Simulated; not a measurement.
# TiGe4Mo: properties of a relaxed candidate

Aim: for this structure of TiGe4Mo, see whether it has a gap, which orbitals make up the states near it and how charge is shared, tighten the relaxation and compute its phonons.

Computed with an electronic-structure code (DFT PBE, scalar-relativistic, plane waves, PAW, unless a step's input says otherwise).

1 further run of the same task is left out (it didn't finish). Runs told in other sessions of the task aren't counted.

### Step 1. Starting point

Symmetry: F222, No. 22, orthorhombic system. Conventional cell: a = 4.947 Å, b = 8.700 Å, c = 8.812 Å, α = 90.00°, β = 90.00°, γ = 90.00°. Ti (site symmetry 222) has 10 Ge at 2.63 to 2.97 Å in its first shell of neighbours. Ge (site symmetry 2) has 5 Ge at 2.61 to 2.94 Å and 2 Mo at 2.65 Å and 3 Ti at 2.83 to 2.97 Å in its first shell of neighbours. Around Ge (site symmetry 2) lie 5 Ge at 2.61 to 2.89 Å and 2 Ti at 2.63 Å and 3 Mo at 2.86 to 2.92 Å. Mo (site symmetry 222) has 10 Ge at 2.65 to 2.92 Å in its first shell of neighbours.

As a file:

```
CELL_PARAMETERS angstrom
0.00000 4.34981 4.40618
2.47371 0.00000 4.40618
2.47371 4.34981 0.00000
ATOMIC_POSITIONS crystal
Ti 0.00000 0.00000 0.00000
Ge 0.34106 0.65894 0.34106
Ge 0.65894 0.34106 0.65894
Ge 0.41413 0.08587 0.41413
Ge 0.08587 0.41413 0.08587
Mo 0.75000 0.75000 0.75000
```

The cell was relaxed beforehand at this level, from a generated guess; it is a trial structure. At a tolerance of 0.05 Å it has space group F222 (No. 22); it has 15.80 Å³/atom, an uncorrected energy of -0.24 eV/atom over the elements.

### Step 2. Bands, states and charges

Contents of input.yaml:

```yaml
crystal:
  lattice:
    - [0.0, 4.3498099174, 4.4061783177]
    - [2.4737085726, 0.0, 4.4061783177]
    - [2.4737085726, 4.3498099174, 0.0]
  atoms:
    - { symbol: Ti, position: [0.0, 0.0, 0.0] }
    - { symbol: Ge, position: [0.3410550821, 0.6589449179, 0.3410550821] }
    - { symbol: Ge, position: [0.6589449179, 0.3410550821, 0.6589449179] }
    - { symbol: Ge, position: [0.4141273733, 0.0858726267, 0.4141273733] }
    - { symbol: Ge, position: [0.0858726267, 0.4141273733, 0.0858726267] }
    - { symbol: Mo, position: [0.75, 0.75, 0.75] }
basis:
  ecutwfc: 420
kpoints:
  mp_grid: { grid: [10, 10, 10] }
  band_path:
    path:
      - [[0.0, 0.0, 0.0], [0.5, 0.0, 0.5], [1.0, 0.5, 0.5], [0.5, 0.5, 0.0], [0.0, 0.0, 0.0], [0.0, 0.40965066, 0.40965066]]
      - [[1.0, 0.59034934, 0.59034934], [1.0, 0.5, 0.5]]
      - [[0.5, 0.0, 0.5], [0.5, 0.24794452, 0.74794452]]
      - [[0.5, 0.75205548, 0.25205548], [0.5, 0.5, 0.0]]
    npoints: 14
hamiltonian:
  xc: pbe
scf:
  occupations: { method: gaussian, width: 0.1 }
  n_extra_bands: 15
output:
  forces: true
  stress: true
  eigenvalues: true
  populations: true
  dos: { projected: true, de: 0.02, nscf_kmesh: { grid: [12, 12, 12] } }
  bader: true
  write_density: true
  write_potential: true
  elf: true
  volumetric_format: npy
```

Command:

```sh
> dft run input.yaml --threads 1 --pin off --max-ram 2560MiB --backend cpu --events-out ev --progress --plain --runs-dir out
```

The log of the run:

```text
Warning: RAYON_NUM_THREADS=1 ignored (pool sized by the plan → 1); use --threads N
scf.n_extra_bands = 15 over 41 filled bands (N_el = 82.0): the run solves 56 bands
Engine: dft, aarch64-unknown-linux-gnu
Pseudopotentials: kind: paw
Pseudopotential: Ti, paw, valence charge 12, recommended cutoff 420 eV (normal), Ti.paw
Pseudopotential: Ge, paw, valence charge 14, recommended cutoff 420 eV (normal), Ge.paw
Pseudopotential: Mo, paw, valence charge 14, recommended cutoff 420 eV (normal), Mo.paw
Functional definition: PBE
  parameter kappa = 0.804
  parameter beta = 0.06672455060314922
  exchange = pbe_x(kappa = kappa, mu = beta*pi^2/3)
  correlation = pbe_c(beta = beta)
Crystal: 6 atoms, lattice volume = 94.822 Å³
Basis set: ecut = 420 eV, 1885 PW (Γ), exchange–correlation on 90×72×72 points (8 copies of the dense FFT grid, shifted against one another)
Bands: 56, of which v1, the nominal top of the filled ones, is band 41 counted from 1 (40 counted from 0)
Symmetry: 4 space group operations
Space group: F222 (ITA 22), of the structure as read, at distance tolerance 4.6e-5 Å
k-points: 171 of 1000 (time reversal used)
Non-local potential: Ti, projectors of the file, l = 0: 3, l = 1: 2, l = 2: 3, l = 3: 1
Non-local potential: Ge, projectors of the file, l = 0: 2, l = 1: 2, l = 2: 3, l = 3: 1
Non-local potential: Mo, projectors of the file, l = 0: 3, l = 1: 2, l = 2: 2, l = 3: 1
PAW form: soft (Blöchl's): semilocal exchange-correlation on the pseudo side does not see the compensation charge
PAW one-centre angular grid: Ti, 590 points (default); XC on 64 Gauss nodes
PAW one-centre angular grid: Ge, 590 points (default); XC on 64 Gauss nodes
PAW one-centre angular grid: Mo, 590 points (default); XC on 64 Gauss nodes
Initial density: superposition of atomic densities (neutral atoms: chi_scale 0, normalization atom), corrected by the library's trained network
Initial wavefunctions: pseudopotential atomic-orbital guess
Functional: x = pbe(κ = 0.804, μ = 0.2195149727645171), c = pbe(β = 0.06672455060314922)
SCF iter   1: F=—  HF=-24637.084425 eV  |F-HF|=—  |Δ(HF+E_count)|=         —  Δρ=6.58e-3  dr2=4.12e-2  ethr=1.77e-3  ⟨swp⟩=5.3  Hψ=32428  notcnv=0  defer=170
preconditioner: auto → Kerker (q_TF=auto, 2.663 Å⁻¹)  [metal: Δε(μ)=0.010 eV  Ē_g=20.675 eV  σ=0.100 eV  W_gap=0.06  n_scr=34 (ndim 8)  ℏωp=31.0 eV  f_vac=0.000  D(μ)=2.90/eV (n_scr^D=16)]
SCF iter   2: F=—  HF=-24637.083619 eV  |F-HF|=—  |Δ(HF+E_count)|=   8.07e-4  Δρ=3.63e-3  dr2=1.30e-2  ethr=5.02e-5  ⟨swp⟩=1.1  Hψ=11125  notcnv=0  defer=202
SCF iter   3: F=—  HF=-24637.083021 eV  |F-HF|=—  |Δ(HF+E_count)|=   5.98e-4  Δρ=4.54e-4  dr2=2.42e-4  ethr=1.59e-5  ⟨swp⟩=2.0  Hψ=9258  notcnv=0  defer=202
SCF iter   4: F=—  HF=-24637.083002 eV  |F-HF|=—  |Δ(HF+E_count)|=   1.97e-5  Δρ=1.42e-4  dr2=1.73e-5  ethr=2.95e-7  ⟨swp⟩=2.0  Hψ=13906  notcnv=0  defer=202
SCF iter   5: F=—  HF=-24637.082989 eV  |F-HF|=—  |Δ(HF+E_count)|=   1.27e-5  Δρ=6.35e-5  dr2=3.11e-6  ethr=2.11e-8  ⟨swp⟩=2.0  Hψ=13042  notcnv=0  defer=202
SCF iter   6: F=—  HF=-24637.082989 eV  |F-HF|=—  |Δ(HF+E_count)|=   1.66e-7  Δρ=1.31e-5  dr2=1.99e-7  ethr=3.79e-9  ⟨swp⟩=2.3  Hψ=12002  notcnv=0  defer=202
SCF iter   7: F=-24637.082989 eV  HF=-24637.082989 eV  |F-HF|=4.55e-9  |Δ(HF+E_count)|=   1.54e-8  Δρ=3.26e-6  dr2=1.22e-8  ethr=1.22e-10  ⟨swp⟩=11.2  Hψ=57486  notcnv=0
SCF 1 converged in 7 iterations: F = -24637.082989 eV  dr2 = 1.22e-8
NSCF: frozen V_eff on 116 k-points
NSCF: frozen V_eff on 280 k-points
SCF converged after 7 iterations
Free energy (F): -24637.082989 eV
Harris-Foulkes:  -24637.082989 eV  (|F-HF|=4.55e-9)
Internal energy: -24637.068203 eV  (E = F + TS)
E sigma→0 (E₀):  -24637.075596 eV
Entropy (-TS):   -0.014786 eV (-2.464 meV/atom)
Fermi energy:    15.296502 eV
--- Per-component energies (eV) ---
  E_band       = -505.983668
  E_kinetic    = 1164.554341
  E_local      = -9571.718683  (includes V_loc(G=0)·N_el)
  E_nonlocal   = 1825.612517
  E_hartree    = 4127.842894
  E_xc         = -587.143289
  E_vxc        = -614.893670  (∫ρ·V_xc dr)
  E_paw        = -12328.098030  (= ΣΔE_a)
  E_vpaw       = -1565.225871  (= ΣTr[D̂ρ^β])
  E_aug_tail   = 0.001345  (compensation charges beyond the density's cutoff)
  E_ewald      = -9268.119298
  E_smearing   = -0.014786  (= −TS)
  E_closure    = -0.000000  (closes the sum)
  Σ components = -24637.082989   (vs F -24637.082989, Δ=0.00e0)
--- Forces (eV/Å), atoms counted from 1 ---
  atom   1  Ti    -0.00000000     0.00000000     0.00000000
  atom   2  Ge     0.00000000    -0.00315610    -0.00000000
  atom   3  Ge     0.00000000     0.00315610    -0.00000000
  atom   4  Ge    -0.00000000     0.00119189     0.00000000
  atom   5  Ge     0.00000000    -0.00119189     0.00000000
  atom   6  Mo     0.00000000    -0.00000000     0.00000000
  max |Σ_I F_I| component: 1.28e-16 eV/Å
--- Stress (GPa, compression-positive) ---
        0.022416      -0.000000       0.000000
       -0.000000       0.019427       0.000000
        0.000000       0.000000      -0.017554
  P = ⅓ Tr σ = 0.0081 GPa (0.081 kbar)
--- Band table (eV; the first three rows and the last of 171) ---
  k-point 0: bands = ["-45.7496", "-41.6977", "-19.9286", "-19.8571", "-19.8264", "-18.0477", "-18.0195", "-17.9375", "-9.5955", "-9.5684", "-9.5225", "-9.5128", "-9.4796", "-9.4750", "-9.4721", "-9.4707", "-9.4415", "-9.4399", "-9.4383", "-9.4132", "-9.4131", "-9.4016", "-9.3926", "-9.3863", "-9.3699", "-9.3588", "-9.3509", "-9.3113", "1.9594", "7.2762", "7.6739", "9.6425", "9.8887", "9.8953", "11.0591", "12.4336", "12.4705", "12.6483", "12.8681", "13.4091", "13.6493", "16.1050", "16.8985", "17.3288", "17.7128", "18.0473", "18.1022", "18.1167", "18.3002", "18.4819", "18.8507", "19.5729", "20.0730", "21.1447", "21.5056", "24.9288"]
  k-point 1: bands = ["-45.7496", "-41.6977", "-19.9288", "-19.8571", "-19.8267", "-18.0477", "-18.0197", "-17.9377", "-9.5953", "-9.5704", "-9.5176", "-9.5116", "-9.4849", "-9.4819", "-9.4696", "-9.4632", "-9.4482", "-9.4416", "-9.4328", "-9.4145", "-9.4115", "-9.4028", "-9.3910", "-9.3850", "-9.3712", "-9.3554", "-9.3520", "-9.3133", "2.0588", "7.1630", "7.4989", "9.0291", "10.0003", "10.5602", "11.1773", "12.1196", "12.4627", "12.7921", "13.0081", "13.4233", "13.6173", "16.0285", "16.9110", "17.2624", "17.5128", "17.6141", "17.8640", "18.1315", "18.6557", "19.0199", "19.2945", "19.5905", "20.1364", "21.4726", "21.7894", "24.5567"]
  k-point 2: bands = ["-45.7496", "-41.6977", "-19.9294", "-19.8570", "-19.8276", "-18.0478", "-18.0204", "-17.9383", "-9.5939", "-9.5734", "-9.5154", "-9.5093", "-9.4900", "-9.4865", "-9.4647", "-9.4622", "-9.4529", "-9.4404", "-9.4295", "-9.4173", "-9.4081", "-9.4023", "-9.3924", "-9.3804", "-9.3719", "-9.3555", "-9.3489", "-9.3188", "2.3510", "6.8646", "7.0205", "8.5807", "10.1180", "10.8739", "11.5144", "11.8908", "12.6715", "12.8290", "13.2311", "13.4836", "13.8273", "15.8101", "16.8146", "16.9775", "17.2376", "17.3546", "17.6485", "18.1569", "18.9894", "19.3920", "19.9197", "20.3794", "20.8879", "21.7161", "22.1611", "23.8884"]
  k-point 170: bands = ["-45.7495", "-41.6976", "-19.9332", "-19.8554", "-19.8288", "-18.0473", "-18.0261", "-17.9386", "-9.5791", "-9.5739", "-9.5239", "-9.5228", "-9.4706", "-9.4627", "-9.4549", "-9.4460", "-9.4397", "-9.4360", "-9.4357", "-9.4149", "-9.4087", "-9.3990", "-9.3831", "-9.3797", "-9.3793", "-9.3704", "-9.3635", "-9.3559", "3.7809", "3.8468", "8.5884", "8.6288", "9.9865", "10.0069", "11.5128", "11.8989", "12.6214", "13.3628", "13.5772", "13.8510", "15.1056", "15.3341", "17.4944", "17.5753", "17.6161", "17.6415", "18.1278", "18.2088", "18.3025", "18.3241", "18.6782", "18.6792", "21.2232", "21.3945", "21.9180", "22.3305"]
--- Löwdin populations: 6 sites ---
  site symbol       q [e]
     0     Ti     11.4767
     1     Ge     14.0726
     2     Ge     14.0726
     3     Ge     14.1009
     4     Ge     14.1009
     5     Mo     13.9335
  spilling = 0.002960 (of n_electrons = 82.000000)
--- Bader charges: 6 sites ---
  site symbol  charge [e]  shift [e]
     0     Ti      1.1926     0.0043
     1     Ge     -0.3615     0.0008
     2     Ge     -0.3615     0.0008
     3     Ge     -0.3884     0.0014
     4     Ge     -0.3883     0.0014
     5     Mo      0.3071     0.0000
  estimated error of the sums over rays = 8.6e-4 e
```

Wall time 10 min (1 thread of Arm Neoverse N1, shared host); peak memory 1.2 GiB.

Per atom:

```
atom  Löwdin electrons  Bader charge (e)  Bader volume (Å³)
 Ti1             11.48             +1.19               10.8
 Ge2             14.07             -0.36               16.9
 Ge3             14.07             -0.36               16.9
 Ge4             14.10             -0.39               16.9
 Ge5             14.10             -0.39               16.9
 Mo6             13.93             +0.31               16.5
```

The Löwdin counts miss 0.24 of the 82 electrons, which the atomic orbitals do not span, so they are no charges.

bands.tsv at the labelled points (eV, zero at the Fermi level; the bands nearest the Fermi level):

| point | band 38 | band 39 | band 40 | band 41 | band 42 | band 43 | band 44 | band 45 |
| --- | --- | --- | --- | --- | --- | --- | --- | --- |
| Γ | -2.65 | -2.43 | -1.89 | -1.65 | 0.81 | 1.60 | 2.03 | 2.42 |
| Y | -2.77 | -2.05 | -1.73 | -0.10 | 0.53 | 1.56 | 2.00 | 2.22 |
| T | -1.61 | -1.41 | -1.07 | -0.31 | -0.08 | 1.19 | 1.27 | 1.60 |
| Z | -1.93 | -1.72 | -1.45 | -0.19 | 0.04 | 2.20 | 2.28 | 2.32 |
| Γ | -2.65 | -2.43 | -1.89 | -1.65 | 0.81 | 1.60 | 2.03 | 2.42 |
| Σ0 | -1.16 | -0.79 | -0.78 | -0.41 | -0.04 | 0.85 | 1.52 | 1.68 |
| U0 | -1.16 | -0.79 | -0.78 | -0.41 | -0.04 | 0.85 | 1.52 | 1.68 |
| T | -1.61 | -1.41 | -1.07 | -0.31 | -0.08 | 1.19 | 1.27 | 1.60 |
| Y | -2.77 | -2.05 | -1.73 | -0.10 | 0.53 | 1.56 | 2.00 | 2.22 |
| C0 | -2.37 | -2.26 | -1.94 | 0.02 | 0.64 | 0.79 | 1.28 | 1.61 |
| A0 | -2.37 | -2.26 | -1.94 | 0.02 | 0.64 | 0.79 | 1.28 | 1.61 |
| Z | -1.93 | -1.72 | -1.45 | -0.19 | 0.04 | 2.20 | 2.28 | 2.32 |

Counts of states by energy window (eV from the Fermi level), total and by projection:

```csv
from,to,total,Ti 3d,Ge 4s,Ge 4p,Mo 4d
-8,-7,1.47,0.06,0.88,0.34,0.12
-7,-6,0.63,0.03,0.36,0.15,0.07
-6,-5,1.60,0.08,0.12,1.10,0.18
-5,-4,2.31,0.13,0.23,1.46,0.33
-4,-3,3.01,0.21,0.25,1.67,0.73
-3,-2,4.69,0.62,0.18,2.20,1.57
-2,-1,4.17,1.13,0.12,1.42,1.40
-1,0,2.24,0.71,0.11,0.51,0.85
0,1,2.76,1.09,0.22,0.49,0.87
1,2,6.31,2.59,0.72,1.25,1.58
2,3,3.64,1.33,0.45,0.98,0.64
3,4,3.87,0.83,0.35,1.61,0.48
4,5,3.13,0.37,0.18,1.64,0.28
5,6,3.70,0.30,0.12,2.19,0.23
```

Below -8 eV lie 62 or so more states.

Axes a, b and c in the maps are those of this run's conventional cell (a, b, c = 4.947, 8.700, 8.812 Å).

Density in a lattice plane of the grid's cell (edges 8.70 and 8.81 Å, at 0.000 of the third edge), which holds Ti and Ge.

Ten even steps from '0' (0.10 e/Å³) to '9' (47.85 e/Å³):
```
100000001000000010000000
000000000000000000000000
000000000000000000000000
000000000000000000000000
000000000000000000000000
000000000000000000000000
000000000000000000000000
000000000000000000000000
000010000000100000001000
000491000001210000019400
000010000000100000001000
000000000000000000000000
000000000000000000000000
000000000000000000000000
000000000000000000000000
000000000000000000000000
000000000000000000000000
000000000000000000000000
100000001000000010000000
210000019400000491000001
```
Columns run along the first of these edges and rows up along the second, over one cell in 24 and 20 even steps from the bottom left corner. Atoms in the plane (fractional): Ti at (0.00, 0.00), Ti at (0.50, 0.50), Ge at (0.34, 0.00), Ge at (0.84, 0.50), Ge at (0.16, 0.50), Ge at (0.66, 0.00).

ELF in the same plane.

Values, 12 rows by 12 columns:
```
0.48 0.14 0.32 0.47 0.34 0.35 0.22 0.36 0.34 0.47 0.32 0.14
0.29 0.46 0.36 0.26 0.43 0.31 0.11 0.31 0.43 0.26 0.36 0.46
0.33 0.44 0.38 0.21 0.38 0.44 0.33 0.45 0.38 0.21 0.38 0.45
0.11 0.31 0.43 0.26 0.36 0.46 0.29 0.46 0.36 0.26 0.43 0.31
0.22 0.35 0.34 0.47 0.32 0.14 0.48 0.14 0.32 0.47 0.34 0.36
0.46 0.25 0.03 0.37 0.30 0.50 0.00 0.50 0.30 0.37 0.03 0.25
0.22 0.36 0.34 0.47 0.32 0.14 0.48 0.14 0.32 0.47 0.34 0.35
0.11 0.31 0.43 0.26 0.36 0.46 0.29 0.46 0.36 0.26 0.43 0.31
0.33 0.45 0.38 0.21 0.38 0.45 0.33 0.44 0.38 0.21 0.38 0.44
0.29 0.46 0.36 0.26 0.43 0.31 0.11 0.31 0.43 0.26 0.36 0.46
0.48 0.14 0.32 0.47 0.34 0.36 0.22 0.35 0.34 0.47 0.32 0.14
0.00 0.50 0.30 0.37 0.03 0.25 0.46 0.25 0.03 0.37 0.30 0.50
```
Columns run along the first of these edges and rows up along the second, over one cell in 12 and 12 even steps from the bottom left corner. Atoms in the plane (fractional): Ti at (0.00, 0.00), Ti at (0.50, 0.50), Ge at (0.34, 0.00), Ge at (0.84, 0.50), Ge at (0.16, 0.50), Ge at (0.66, 0.00).

Both are smooth fields of the valence electrons: close to the nuclei they are not physical.

Outside the cores ELF peaks at 0.59 beside Ge, off the lines to its neighbours, 1.2 Å from Ge; 0.57 on the Ge–Ti line, 1.2 Å from Ge; 0.53 on the Ge–Mo line, 1.1 Å from Ge.

(Part 1 of 3 ends here.)
